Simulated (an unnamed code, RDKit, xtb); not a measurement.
# Isomers of C2H5N3Si, a sample narrowed down

Which of a sample of isomers of C2H5N3Si is the most stable in the gas at 298.15 K, and what are its properties? The sample is small against all isomers, and the most stable one of this formula need not be in it.

The funnel: GFN2-xTB relaxations, single points with a density functional, relaxations at B3LYP-D3(BJ)/def2-SVP, harmonic vibrations (at GFN2-xTB), and a last energy at a higher level. All values are calculated.

## Step 1: Possible bonding patterns

Isomers were taken from a list of plausible structures; this is a sample, not all of them. That gives 5 candidates.

| label | SMILES | spin |
| --- | --- | --- |
| c262 | [SiH3]n1cnnc1 | singlet |
| c409 | [SiH3]c1cnn[nH]1 | singlet |
| c431 | [SiH3]n1nccn1 | singlet |
| c901 | [SiH3]c1nnc[nH]1 | singlet |
| c973 | [SiH3]n1ccnn1 | singlet |

Candidates are built by distance geometry, with a force field where one applies, in up to four conformers (letters a to d).

Q: Predict the outcome of this search (final energies at CCSD(T)/def2-SVP + MP2/def2-TZVPP - MP2/def2-SVP).

| quantity | value |
| --- | --- |
| lowest structure found | [SiH3]n1cnnc1, singlet |
| next finalist | [SiH3]n1nccn1, singlet, 6.9 kcal/mol higher in G |
| share at equilibrium, among the finalists | 100.0 % |

The lowest structure found is `[SiH3]n1cnnc1`. The margin of 6.9 kcal/mol over the next finalist is beyond the usual error of the last level; it says nothing of structures that weren't ranked. GFN2-xTB, HF/STO-3G, r2SCAN-D4/def2-SVP, B3LYP-D3(BJ)/def2-SVP, HF/def2-SVP and MP2/def2-SVP already put its bonding pattern lowest among the structures in one piece. The search is not exhaustive (a finite list of starts, one conformer a finalist), so a lower isomer can't be ruled out. Only 5 drawn patterns were tried, so whole families of isomers are missing, and the result ranks this sample alone. The lowest isomer need not be the one that is made and kept in a bottle, which depends on barriers.
